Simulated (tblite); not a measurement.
**C3H9AlS (SMILES C[S+]1C[CH2][AlH2-]1) at 3 levels**

Wanted: a comparison of 3 runs (GFN2-xTB, GFN1-xTB, IPEA1-xTB) of C3H9AlS. Input form: a Python script.

Program for the calculation: tblite 0.8.0.

4 further runs of the same task are left out: 1 that didn't finish, 3 set aside as unsound or not needed.

## 1. The molecule

C3H9AlS has 14 atoms, charge 0, and is taken as a singlet. As SMILES, `C[S+]1C[CH2][AlH2-]1`. The shape comes from GFN2-xTB, which is rough for such elements, and wasn't checked as a minimum.

Bond lengths: C1–S2 1.812 Å, S2–C3 1.832 Å, C3–C4 1.536 Å, S2–Al5 2.500 Å, C4–Al5 2.029 Å, C1–H6 1.085 Å, C1–H7 1.092 Å, C1–H8 1.086 Å, C3–H9 1.090 Å, C3–H10 1.091 Å, C4–H11 1.097 Å, C4–H12 1.101 Å, Al5–H13 1.557 Å, Al5–H14 1.553 Å. Some angles: C1–S2–C3 99.3°, C1–S2–Al5 92.7°, C3–S2–Al5 73.9°, S2–C3–C4 109.6°, C3–C4–Al5 95.4°, S2–Al5–C4 74.1°, S2–C1–H6 106.9°, S2–C1–H7 110.0°, S2–C1–H8 108.9°, S2–C3–H9 103.9°.

## 2. A calculation of the kind “dissociation” at GFN2-xTB (run 1)

run.py

```python
# GFN2-xTB bond snapping energies
import json
import numpy as np
from tblite.interface import Calculator

symbols = ["C", "S", "C", "C", "Al", "H", "H", "H", "H", "H", "H", "H", "H", "H"]
numbers = np.array([6, 16, 6, 6, 13, 1, 1, 1, 1, 1, 1, 1, 1, 1])
positions = np.array([
    [-1.284430, 0.985250, 0.949550],
    [-0.091000, 1.391190, -0.351720],
    [-0.173570, -0.158970, -1.323790],
    [0.439710, -1.308820, -0.511260],
    [1.649230, -0.125590, 0.609240],
    [-1.373840, 1.863180, 1.581460],
    [-0.921150, 0.140900, 1.538660],
    [-2.242380, 0.758900, 0.490910],
    [0.416160, 0.058390, -2.214370],
    [-1.213540, -0.302500, -1.621570],
    [0.852160, -2.044990, -1.212610],
    [-0.363270, -1.842420, 0.020410],
    [1.403440, 0.109710, 2.128600],
    [2.902480, 0.475770, -0.083520],
]) / 0.5291772  # angstrom to bohr

def run(atoms, charge, uhf):
    calculator = Calculator("GFN2-xTB", numbers[atoms], positions[atoms], charge=charge, uhf=uhf)
    calculator.set("verbosity", 0)
    calculator.add("spin-polarization", 1.0)
    return calculator.singlepoint()

res = run(list(range(len(numbers))), 0, 0)
a, b = [1, 2, 3, 4, 8, 9, 10, 11, 12, 13], [0, 5, 6, 7]  # atoms on either side of the bond
channels = [[0, 1, 0, 1], [1, 0, -1, 0], [-1, 0, 1, 0]]  # charge and unpaired electrons of a, then of b
print(f"whole molecule: E = {res.get('energy'):.8f} Eh")
print("fragment a:", " ".join(symbols[i] for i in a), "  fragment b:", " ".join(symbols[i] for i in b))
de = []
for qa, na, qb, nb in channels:
    ea, eb = run(a, qa, na).get("energy"), run(b, qb, nb).get("energy")
    de.append(float(ea + eb - res.get("energy")))
    print(f"a({qa:+d}, {na}) + b({qb:+d}, {nb}): E(a) = {ea:.6f}, E(b) = {eb:.6f} Eh, snapping energy {de[-1] * 2625.4996:.3f} kJ/mol")
out = {k: np.asarray(res.get(k)).tolist() for k in ("energy", "gradient", "charges", "dipole", "orbital-energies", "orbital-occupations")}
out.update(symbols=symbols, positions=(positions * 0.529177210903).tolist(), snap=de)
json.dump(out, open("results.json", "w"))
```

Launch:

```bash
$ python run.py
```

Output:

```text
whole molecule: E = -15.32001008 Eh
fragment a: S C C Al H H H H H H   fragment b: C H H H
a(+0, 1) + b(+0, 1): E(a) = -11.617964, E(b) = -3.567786 Eh, snapping energy 352.500 kJ/mol
a(+1, 0) + b(-1, 0): E(a) = -11.120677, E(b) = -3.710776 Eh, snapping energy 1282.708 kJ/mol
a(-1, 0) + b(+1, 0): E(a) = -11.893998, E(b) = -2.995597 Eh, snapping energy 1130.055 kJ/mol
```

Run time: 0.48 s. Hardware: 1 thread of Intel Xeon at 2.50GHz (Skylake/Cascade Lake), shared host; peak memory 0.069 GiB.

## 3. A calculation of the kind “dissociation” at GFN1-xTB (run 2)

job.py

```python
import json
import numpy as np
from tblite.interface import Calculator

symbols = ["C", "S", "C", "C", "Al", "H", "H", "H", "H", "H", "H", "H", "H", "H"]
numbers = np.array([6, 16, 6, 6, 13, 1, 1, 1, 1, 1, 1, 1, 1, 1])
positions = np.array([  # bohr
    [-2.427221, 1.861853, 1.794389],
    [-0.171965, 2.628968, -0.664654],
    [-0.328000, -0.300410, -2.501601],
    [0.830931, -2.473311, -0.966141],
    [3.116593, -0.237331, 1.151297],
    [-2.596181, 3.520900, 2.988526],
    [-1.740721, 0.266262, 2.907646],
    [-4.237484, 1.434113, 0.927685],
    [0.786428, 0.110341, -4.184553],
    [-2.293258, -0.571642, -3.064323],
    [1.610349, -3.864471, -2.291501],
    [-0.686481, -3.481669, 0.038569],
    [2.652117, 0.207322, 4.022471],
    [5.484892, 0.899075, -0.157830],
])

def run(atoms, charge, uhf):
    calculator = Calculator("GFN1-xTB", numbers[atoms], positions[atoms], charge=charge, uhf=uhf)
    calculator.set("verbosity", 0)
    calculator.add("spin-polarization", 1.0)
    return calculator.singlepoint()

sp = run(list(range(len(numbers))), 0, 0)
a, b = [0, 1, 2, 3, 4, 5, 6, 8, 9, 10, 11, 12, 13], [7]  # atoms on either side of the bond
channels = [[0, 1, 0, 1], [1, 0, -1, 0]]  # charge and unpaired electrons of a, then of b
print(f"whole molecule: E = {sp.get('energy'):.8f} Eh")
print("fragment a:", " ".join(symbols[i] for i in a), "  fragment b:", " ".join(symbols[i] for i in b))
de = []
for qa, na, qb, nb in channels:
    ea, eb = run(a, qa, na).get("energy"), run(b, qb, nb).get("energy")
    de.append(float(ea + eb - sp.get("energy")))
    print(f"a({qa:+d}, {na}) + b({qb:+d}, {nb}): E(a) = {ea:.6f}, E(b) = {eb:.6f} Eh, snapping energy {de[-1] * 627.5095:.3f} kcal/mol")
out = {k: np.asarray(sp.get(k)).tolist() for k in ("energy", "gradient", "charges", "dipole", "orbital-energies", "orbital-occupations")}
out.update(symbols=symbols, positions=(positions * 0.529177210903).tolist(), snap=de)
json.dump(out, open("results.json", "w"))
```

Launch:

```bash
$ python job.py
```

Output:

```text
whole molecule: E = -16.16700225 Eh
fragment a: C S C C Al H H H H H H H H   fragment b: H
a(+0, 1) + b(+0, 1): E(a) = -15.546313, E(b) = -0.437242 Eh, snapping energy 115.115 kcal/mol
a(+1, 0) + b(-1, 0): E(a) = -15.046889, E(b) = -0.567809 Eh, snapping energy 346.576 kcal/mol
```

Run time: 0.49 s. Hardware: 1 thread of Intel Xeon at 2.50GHz (Skylake/Cascade Lake), shared host; peak memory 0.069 GiB.

## 4. A calculation of the kind “dissociation” at IPEA1-xTB (run 3)

calc.py

```python
import json
import numpy as np
from tblite.interface import Calculator

symbols = ["C", "S", "C", "C", "Al", "H", "H", "H", "H", "H", "H", "H", "H", "H"]
numbers = np.array([6, 16, 6, 6, 13, 1, 1, 1, 1, 1, 1, 1, 1, 1])
positions = np.array([  # bohr
    [-2.427221, 1.861853, 1.794389],
    [-0.171965, 2.628968, -0.664654],
    [-0.328000, -0.300410, -2.501601],
    [0.830931, -2.473311, -0.966141],
    [3.116593, -0.237331, 1.151297],
    [-2.596181, 3.520900, 2.988526],
    [-1.740721, 0.266262, 2.907646],
    [-4.237484, 1.434113, 0.927685],
    [0.786428, 0.110341, -4.184553],
    [-2.293258, -0.571642, -3.064323],
    [1.610349, -3.864471, -2.291501],
    [-0.686481, -3.481669, 0.038569],
    [2.652117, 0.207322, 4.022471],
    [5.484892, 0.899075, -0.157830],
])

def run(atoms, charge, uhf):
    xtb = Calculator("IPEA1-xTB", numbers[atoms], positions[atoms], charge=charge, uhf=uhf)
    xtb.set("verbosity", 0)
    xtb.add("spin-polarization", 1.0)
    return xtb.singlepoint()

sp = run(list(range(len(numbers))), 0, 0)
a, b = [0, 1, 2, 3, 4, 5, 6, 8, 9, 10, 11, 12, 13], [7]  # atoms on either side of the bond
channels = [[0, 1, 0, 1], [1, 0, -1, 0]]  # charge and unpaired electrons of a, then of b
print(f"whole molecule: E = {sp.get('energy'):.8f} Eh")
print("fragment a:", " ".join(symbols[i] for i in a), "  fragment b:", " ".join(symbols[i] for i in b))
de = []
for qa, na, qb, nb in channels:
    ea, eb = run(a, qa, na).get("energy"), run(b, qb, nb).get("energy")
    de.append(float(ea + eb - sp.get("energy")))
    print(f"a({qa:+d}, {na}) + b({qb:+d}, {nb}): E(a) = {ea:.6f}, E(b) = {eb:.6f} Eh, snapping energy {de[-1] * 2625.4996:.3f} kJ/mol")
out = {k: np.asarray(sp.get(k)).tolist() for k in ("energy", "gradient", "charges", "dipole", "orbital-energies", "orbital-occupations")}
out.update(symbols=symbols, positions=(positions * 0.529177210903).tolist(), snap=de)
json.dump(out, open("results.json", "w"))
```

Launch:

```bash
$ python calc.py
```

Output:

```text
whole molecule: E = -17.36698090 Eh
fragment a: C S C C Al H H H H H H H H   fragment b: H
a(+0, 1) + b(+0, 1): E(a) = -16.684867, E(b) = -0.422487 Eh, snapping energy 681.652 kJ/mol
a(+1, 0) + b(-1, 0): E(a) = -16.217454, E(b) = -0.620929 Eh, snapping energy 1387.833 kJ/mol
```

Wall time 0.59 s (1 thread of Intel Xeon at 2.50GHz (Skylake/Cascade Lake), shared host); peak memory 0.068 GiB.

## 5. Overview of the runs

```
run      level  energy (Eh)  dipole moment (D)  HOMO energy (eV)  LUMO energy (eV)  wall time
  1   GFN2-xTB   -15.320010               3.28            -10.23             -6.06     0.48 s
  2   GFN1-xTB   -16.167002               3.23            -10.83             -5.97     0.49 s
  3  IPEA1-xTB   -17.366981               3.58            -10.82             -6.30     0.59 s
```

## 6. Results

| quantity | value |
| --- | --- |
| run 3: total energy | -17.36698 Eh |
| run 3: dipole moment | 3.58 D |
| run 3: HOMO energy | -10.82 eV |
| run 3: LUMO energy | -6.30 eV |
| run 3: HOMO–LUMO gap | 4.52 eV |
| run 3: largest force on an atom | 0.810 eV/Å |

**Reading.** The dipole moment (its size) runs from 3.23 D (GFN1-xTB) to 3.58 D (IPEA1-xTB). The HOMO–LUMO gap runs from 4.17 eV (GFN2-xTB) to 4.86 eV (GFN1-xTB). Force-field and semi-empirical energies have zeros of their own, so their totals don't compare. All runs together took 1.6 s, the longest 0.59 s.
